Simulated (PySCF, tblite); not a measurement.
**C4HBrF3OP: geometry, infrared bands and NMR shifts**

What infrared bands and NMR shifts should C4HBrF3OP (`FC(F)(F)c1oc(Br)cp1`) show?

Programs: tblite 0.8.0 and PySCF 2.14.0, with density-fitted response routines of our own. Each step states its level of theory. These are calculated values for one molecule in the gas phase, unless marked as measured. Atoms are numbered from 0 throughout.

## 1. Starting geometry

11 atoms, charge 0, multiplicity 1; geometry from: force field or distance geometry start.

Bonds of the start (Å): F0–C1 1.40, C1–F2 1.38, C1–F3 1.37, C1–C4 1.50, C4–O5 1.27, O5–C6 1.26, C6–Br7 1.95, C6–C8 1.38, C8–P9 1.89, P9–C4 1.87, C8–H10 1.09.

## 2. Relaxing the molecule with GFN2-xTB

The job: settings as JSON, then the geometry in Å.

```
{"job": {"kind": "relax", "xc": "GFN2-xTB", "basis": "xTB"}, "charge": 0, "multiplicity": 1}
F     -2.468200    -1.075300     1.064900
C     -2.022100    -0.070500     0.198700
F     -2.260200     1.110800     0.869900
F     -2.703600    -0.024700    -0.985500
C     -0.535100    -0.189800     0.034300
O      0.267800     0.788300     0.032100
C      1.513900     0.648200    -0.125900
Br     2.763200     2.140700    -0.107300
C      1.978600    -0.639200    -0.305400
P      0.451500    -1.749300    -0.242400
H      3.019700    -0.936600    -0.459200
```

Started as:

```bash
$ OMP_NUM_THREADS=1 python probes_run.py task.json out
```

The driver reads the jobs from task.json and runs them one after another.

Log:

```text
step      E/eV     max force
  0    -921.90501    5.883
  1    -922.73345    1.715
  2    -922.87130    1.193
  3    -922.96120    0.899
  4    -923.00117    0.403
  5    -923.01285    0.354
  6    -923.03257    0.400
  7    -923.04318    0.344
  8    -923.04980    0.189
  9    -923.05195    0.169
 10    -923.05323    0.134
 11    -923.05437    0.112
 12    -923.05550    0.103
 13    -923.05641    0.087
 14    -923.05714    0.084
 15    -923.05781    0.088
 16    -923.05841    0.074
 17    -923.05887    0.054
 18    -923.05918    0.045
 19    -923.05943    0.046
 20    -923.05969    0.049
 21    -923.06000    0.055
 22    -923.06035    0.057
 23    -923.06074    0.058
 24    -923.06114    0.063
 25    -923.06150    0.050
 26    -923.06174    0.038
 27    -923.06185    0.023
 28    -923.06190    0.023
 29    -923.06196    0.023
 30    -923.06206    0.032
 31    -923.06225    0.055
 32    -923.06257    0.075
 33    -923.06306    0.083
 34    -923.06376    0.086
 35    -923.06478    0.093
 36    -923.06625    0.116
 37    -923.06815    0.139
 38    -923.06997    0.114
 39    -923.07071    0.171
 40    -923.07031    0.221
 41    -923.07263    0.083
 42    -923.07329    0.077
 43    -923.07490    0.125
 44    -923.07541    0.052
 45    -923.07571    0.050
 46    -923.07686    0.074
 47    -923.07753    0.070
 48    -923.07830    0.083
 49    -923.07879    0.092
 50    -923.07938    0.095
 51    -923.08007    0.117
 52    -923.08109    0.105
 53    -923.08225    0.076
 54    -923.08308    0.075
 55    -923.08405    0.084
 56    -923.08475    0.073
 57    -923.08499    0.063
 58    -923.08518    0.078
 59    -923.08538    0.036
 60    -923.08550    0.019
 61    -923.08556    0.019
 62    -923.08558    0.013
 63    -923.08560    0.009
```

Relaxation path: (not every step is listed)

| step | energy from step 0 (eV) | largest force (eV/Å) |
| --- | --- | --- |
| 0 | 0.0000 | 5.8834 |
| 1 | -0.8284 | 1.7146 |
| 2 | -0.9663 | 1.1929 |
| 3 | -1.0562 | 0.8992 |
| 4 | -1.0962 | 0.4029 |
| 5 | -1.1078 | 0.3543 |
| 6 | -1.1276 | 0.4003 |
| 7 | -1.1382 | 0.3440 |
| 8 | -1.1448 | 0.1893 |
| 13 | -1.1514 | 0.0871 |
| 18 | -1.1542 | 0.0445 |
| 23 | -1.1557 | 0.0576 |
| 28 | -1.1569 | 0.0234 |
| 33 | -1.1581 | 0.0831 |
| 38 | -1.1650 | 0.1144 |
| 43 | -1.1699 | 0.1255 |
| 48 | -1.1733 | 0.0832 |
| 53 | -1.1772 | 0.0757 |
| 58 | -1.1802 | 0.0775 |
| 59 | -1.1804 | 0.0362 |
| 60 | -1.1805 | 0.0193 |
| 61 | -1.1806 | 0.0191 |
| 62 | -1.1806 | 0.0127 |
| 63 | -1.1806 | 0.0093 |

Close pairs (by a distance rule), those that changed most:

```
  bond  before (Å)  after (Å)  change (Å)
 C4–P9       1.866      1.717      -0.149
 C8–P9       1.889      1.766      -0.123
 C4–O5       1.265      1.351      +0.086
C6–Br7       1.946      1.871      -0.076
 O5–C6       1.264      1.328      +0.064
 F0–C1       1.400      1.340      -0.059
 C1–F2       1.379      1.341      -0.038
 C1–F3       1.367      1.342      -0.025
```

The final coordinates are the input of the step that follows.

## 3. Harmonic vibrations with GFN2-xTB

The job: settings as JSON, then the geometry in Å.

```
{"job": {"kind": "ir", "xc": "GFN2-xTB", "basis": "xTB"}, "charge": 0, "multiplicity": 1}
F     -2.470745    -1.271445     0.435876
C     -1.928993    -0.063218     0.228706
F     -2.284056     0.710097     1.265630
F     -2.530359     0.455857    -0.852474
C     -0.455036    -0.196462     0.072705
O      0.248840     0.938602    -0.133738
C      1.539571     0.649443    -0.252693
Br     2.664831     2.117880    -0.531753
C      1.882428    -0.660974    -0.151690
P      0.448822    -1.655725     0.123166
H      2.890121    -1.021385    -0.229699
```

Log:

```text
mode    cm-1     km/mol
  1      26.1      0.18
  2      90.0      2.28
  3      97.6      1.25
  4     175.5      1.54
  5     209.4      1.69
  6     278.8      4.53
  7     305.6      0.00
  8     322.0      9.28
  9     383.1      1.36
 10     440.1      3.31
 11     509.8      3.55
 12     539.1     14.81
 13     585.6      0.00
 14     622.3     35.32
 15     734.3      9.20
 16     790.3     11.62
 17     829.2      7.09
 18     865.7     36.67
 19    1029.1    203.48
 20    1036.4    306.13
 21    1057.6     90.95
 22    1078.9    151.45
 23    1212.1     38.32
 24    1224.7     33.77
 25    1288.9    242.18
 26    1464.9    110.79
 27    3159.1      7.51
```

Which atoms move in the most intense modes:

```
cm⁻¹  km/mol                                atoms
 866    36.7  C8 43 %, H10 18 %, O5 17 %, C6 14 %
1029   203.5   C1 46 %, C4 18 %, F3 15 %, F2 12 %
1036   306.1            C1 74 %, F2 14 %, F3 11 %
1058    91.0  H10 42 %, O5 17 %, C6 13 %, C1 12 %
1079   151.4           C1 56 %, F0 18 %, H10 12 %
1212    38.3            C4 40 %, O5 34 %, C6 16 %
1289   242.2                     C4 60 %, C1 34 %
1465   110.8                     C6 57 %, C8 39 %
```

## 4. Shielding tensors: PBE0/pcSseg-1

The job, as its differences from that of step 3:

```diff
@@ -1,2 +1,2 @@
-{"job": {"kind": "ir", "xc": "GFN2-xTB", "basis": "xTB"}, "charge": 0, "multiplicity": 1}
+{"job": {"kind": "nmr", "xc": "PBE0", "basis": "pcSseg-1"}, "charge": 0, "multiplicity": 1}
 F     -2.470745    -1.271445     0.435876
```

Method: GIAO PBE0/pcSseg-1 NMR shielding, non-relativistic, gas phase.

Log:

```text
coarse grid: 58016 points
cycle   1  E = -3441.7902596874  dE =  8.657e-01  |g| = 1.187e+00  |ddm| = 3.662e+00
cycle   2  E = -3441.5905458822  dE =  1.997e-01  |g| = 1.533e+00  |ddm| = 1.300e+00
cycle   3  E = -3441.9542241330  dE = -3.637e-01  |g| = 2.394e-01  |ddm| = 9.420e-01
cycle   4  E = -3441.9601557242  dE = -5.932e-03  |g| = 1.507e-01  |ddm| = 3.274e-01
cycle   5  E = -3441.9658191066  dE = -5.663e-03  |g| = 3.476e-02  |ddm| = 1.656e-01
cycle   6  E = -3441.9660166569  dE = -1.976e-04  |g| = 8.557e-03  |ddm| = 2.773e-02
cycle   7  E = -3441.9660286044  dE = -1.195e-05  |g| = 2.851e-03  |ddm| = 7.285e-03
cycle   8  E = -3441.9660299897  dE = -1.385e-06  |g| = 8.020e-04  |ddm| = 2.440e-03
final grid: 121224 points
cycle   9  E = -3441.9660737314  dE =  2.824e-07  |g| = 1.390e-03  |ddm| = 2.063e-03
cycle  10  E = -3441.9660726106  dE =  1.121e-06  |g| = 2.567e-03  |ddm| = 3.179e-03
cycle  11  E = -3441.9660741801  dE = -1.570e-06  |g| = 1.430e-04  |ddm| = 2.107e-03
cycle  12  E = -3441.9660741842  dE = -4.047e-09  |g| = 1.897e-05  |ddm| = 1.415e-04
cycle  13  E = -3441.9660741842  dE = -4.547e-11  |g| = 8.028e-06  |ddm| = 1.752e-05
converged SCF energy = -3441.9660741842

GIAO shielding tensors (ppm)
atom      isotropic    diamagn.    paramagn.     s11        s22        s33       span
  0 F      257.985     470.605    -212.620    188.690    225.622    359.645    170.955
  1 C       57.757     237.615    -179.858     47.689     59.767     65.815     18.126
  2 F      244.382     471.628    -227.246    165.614    237.687    329.846    164.232
  3 F      243.522     471.626    -228.104    164.340    236.679    329.547    165.207
  4 C       -5.709     261.587    -267.296   -135.623     29.465     89.032    224.656
  5 O      -27.528     398.779    -426.307   -212.521    -68.964    198.901    411.422
  6 C       30.658     249.290    -218.631    -48.667     66.762     73.879    122.546
  7 Br    1967.427    3119.933   -1152.506   1344.903   1661.192   2896.187   1551.283
  8 C       52.198     263.431    -211.233    -49.089     61.138    144.545    193.633
  9 P      151.191     966.814    -815.624    -86.242     74.388    465.426    551.668
 10 H       24.330      30.934      -6.604     21.144     23.909     27.937      6.793
```

It took 37 s on 1 thread of Intel Xeon Platinum 8488C, shared host; peak memory 0.89 GiB.

The references, computed at this level on geometries of the same kind, shield at (ppm): ¹H TMS 31.72, ¹³C TMS 186.9, ¹⁹F CFCl3 170.9, ¹⁷O H2O 336.1, ³¹P H3PO4 318.4, ⁷⁹Br HBr 2622. Their shielding less the atom's gives the shift. The references are single molecules in the gas phase, so shifts against H2O, NH3, PH3, H3PO4 or CFCl3 are not on the usual liquid scales and can be off by tens of ppm. Atoms listed in one row are averaged.

```csv
atoms,environment,σ (ppm),δ (ppm),δ scaled to CDCl3
C4,substituted aromatic carbon next to the ring oxygen,-5.7,192.6,186.1
C6,aromatic carbon bearing bromine,30.7,156.3,135.8
C8,aromatic CH,52.2,134.7,129.6
C1,CF3 carbon,57.8,129.2,124.2
H10,hydrogen on an aromatic CH,24.33,7.39,7.07
"F0, F2, F3",fluorine of a CF3 group,248.6,-77.7,–
O5,aromatic ring oxygen,-27.5,363.6,–
Br7,bromine bonded to C,1967,655,–
P9,"phosphorus bonded to 2 C, in a 5-membered ring",151.2,167.2,–
```

The scaled column applies a straight-line fit of computed shieldings to shifts measured in CDCl3, with any fitted terms for Cl, Br or S neighbours, and one for carbons that bear F (root-mean-square error 0.16 ppm for H, 1.9 ppm for C).

Charges from the same density, by scheme (e):

```
     atoms  Mulliken    IAO  Hirshfeld  ESP fit
F0, F2, F3     -0.26  -0.27      -0.09    -0.14
        C1      0.91   0.80       0.24     0.36
        C4     -0.30  -0.14      -0.04     0.11
        O5     -0.32  -0.19      -0.05    -0.01
        C6      0.26   0.11       0.06    -0.25
       Br7     -0.04   0.09       0.03     0.08
        C8     -0.38  -0.43      -0.14     0.06
        P9      0.52   0.39       0.11    -0.06
```

Mayer bond orders: F0–C1 0.99, C1–F2 1.02, C1–F3 1.02, C1–C4 0.96, C4–O5 1.02, O5–C6 1.10, C6–Br7 1.06, C6–C8 1.49, C8–P9 1.12, P9–C4 1.50.

Ring of atoms C4, O5, C6, C8, P9: NICS(0) -11.2, NICS(1) -10.4, NICS(1)zz -23.0 ppm (means of both faces).

The fields below are evaluated on a grid from the run's orbitals.

Frontier orbitals at PBE0/pcSseg-1, with the share of their density that lies nearest to each atom:

| orbital | energy (eV) | lies on |
| --- | --- | --- |
| HOMO | -7.59 | C4 30 %; Br7 23 %; C6 16 % |
| LUMO | -2.09 | P9 39 %; C4 28 %; O5 12 % |

ELF in a plane through or near 9 of the atoms.

Ten even steps from ' ' (0.00) to '@' (1.00):
```
                                                        
            ......                                      
          ..--++++==..                                  
        ::++##%%%%##++                                  
    ..::++++--==%%%%==                                  
  ..--++##::####::##..  ::++++..                        
  ..++##%%::****::++..::##@@%%--                        
  ..++##%%##::::####--**##**%%::                        
    --++##**====**==::%%**--##----==--==..              
      ......  ..++--..====##==::%%%%--::::              
            ..::**%%##::  ==--++**%%::====::..          
        ..**%%%%======++--##%%++======####%%##--        
        ##@@@@@@@@--%%##..::--**::  **%%::%%##::        
        ##@@@@@@%%++##::==@@::++--  ++%%####==..        
        ..%%@@##--..====..::==%%**  ..==--::..          
            ..      ==%%@@@@@@@@%%                      
                    --%%@@@@@@@@##::                    
                    ..==**####++--                      
                        ..::..                          
                                                        
```
The map spans 11.0 Å across and 9.0 Å up, centred on the molecule. Atoms in the plane (x, y in Å): F0 (2.6, -1.1), C1 (1.9, 0.1), C4 (0.5, -0.2), O5 (-0.3, 0.9), C6 (-1.6, 0.5), Br7 (-2.9, 1.9), C8 (-1.8, -0.8), P9 (-0.3, -1.7), H10 (-2.8, -1.3).

log10 of the density (e/Å³) in the same plane.

Ten even steps from ' ' (-4.0) to '@' (3.1):
```
          ..........                                    
      ....::::::::::..                                  
    ..::::----------::....                              
  ..::----==========--::::....                          
..::----==++++++++==------::::::..  ......              
..::--==++**%%##++++==--====----::::::::::::..          
..::--==++**%%%%**++====++++==--------------::..        
..::--====++++++++++++++****++==----========--::        
  ::::--======++++####********++++++++++++==--::..      
  ..::::----====++****++++++++++++++##**++==--::..      
    ..::::--====++**++++==++**##**++**++++++==--..      
    ....::====++++##++++++++++++++++++******==--::..    
    ..::--==++**++++++++++**++++====++**##**++--::..    
      ..--====++++++++++##@@**++======++++++==--..      
      ..::----========++++**++====----======--::        
        ..::::::----====++++++====--::::::::::..        
          ......::::--========----::::....              
                ....::::------::::....                  
                  ....::::::::......                    
                      ............                      
```
The map spans 11.0 Å across and 9.0 Å up, centred on the molecule. Atoms in the plane (x, y in Å): F0 (2.6, -1.1), C1 (1.9, 0.1), C4 (0.5, -0.2), O5 (-0.3, 0.9), C6 (-1.6, 0.5), Br7 (-2.9, 1.9), C8 (-1.8, -0.8), P9 (-0.3, -1.7), H10 (-2.8, -1.3).

On the surface of density 0.002 e/bohr³ the electrostatic potential runs from -0.53 V near F2 to 1.41 V near H10.

## 5. Results

```
                                                                 quantity                           value
                                strongest single infrared mode (GFN2-xTB)           1036 cm⁻¹, 306 km/mol
                                             zero-point energy (GFN2-xTB)                   29.1 kcal/mol
                                   ¹³C shifts against TMS (PBE0/pcSseg-1)  192.6, 156.3, 134.7, 129.2 ppm
                                    ¹H shifts against TMS (PBE0/pcSseg-1)                        7.39 ppm
¹⁹F shifts against CFCl3 (PBE0/pcSseg-1, means over atoms taken as alike)                       -77.7 ppm
                                   ¹⁷O shifts against H2O (PBE0/pcSseg-1)                       363.6 ppm
                                  ⁷⁹Br shifts against HBr (PBE0/pcSseg-1)                         655 ppm
                                 ³¹P shifts against H3PO4 (PBE0/pcSseg-1)                       167.2 ppm
                                    surface potential, least and greatest              -0.53 V and 1.41 V
```

In words: Relaxing lowered the energy by 1.181 eV in 63 steps; the close pair that moved most is C4–P9, from 1.866 to 1.717 Å. All 27 modes are real, so the xTB geometry is a minimum. The strongest single mode, at 1036 cm⁻¹, moves mainly C1. Unscaled tight-binding wavenumbers are off by several per cent, some by more. Its intensities can rank the bands wrongly. C6 stands next to heavy halogen, whose spin-orbit shielding this run leaves out, so the computed shift lies too far downfield, most of all for carbon beside Br or I. At PBE0/pcSseg-1: The largest span, 1551 ppm, is at Br7, where the paramagnetic term is -1153 ppm. NICS(1)zz of -23 ppm above the planar ring from C4 marks a diatropic (aromatic) ring current. At PBE0/pcSseg-1, counted by nearest atom on the grid, the HOMO lies on C4 30 %; Br7 23 %, the LUMO on P9 39 %; C4 28 %. Spin-orbit coupling is left out, which matters for shieldings and couplings at and beside the heavy atoms.
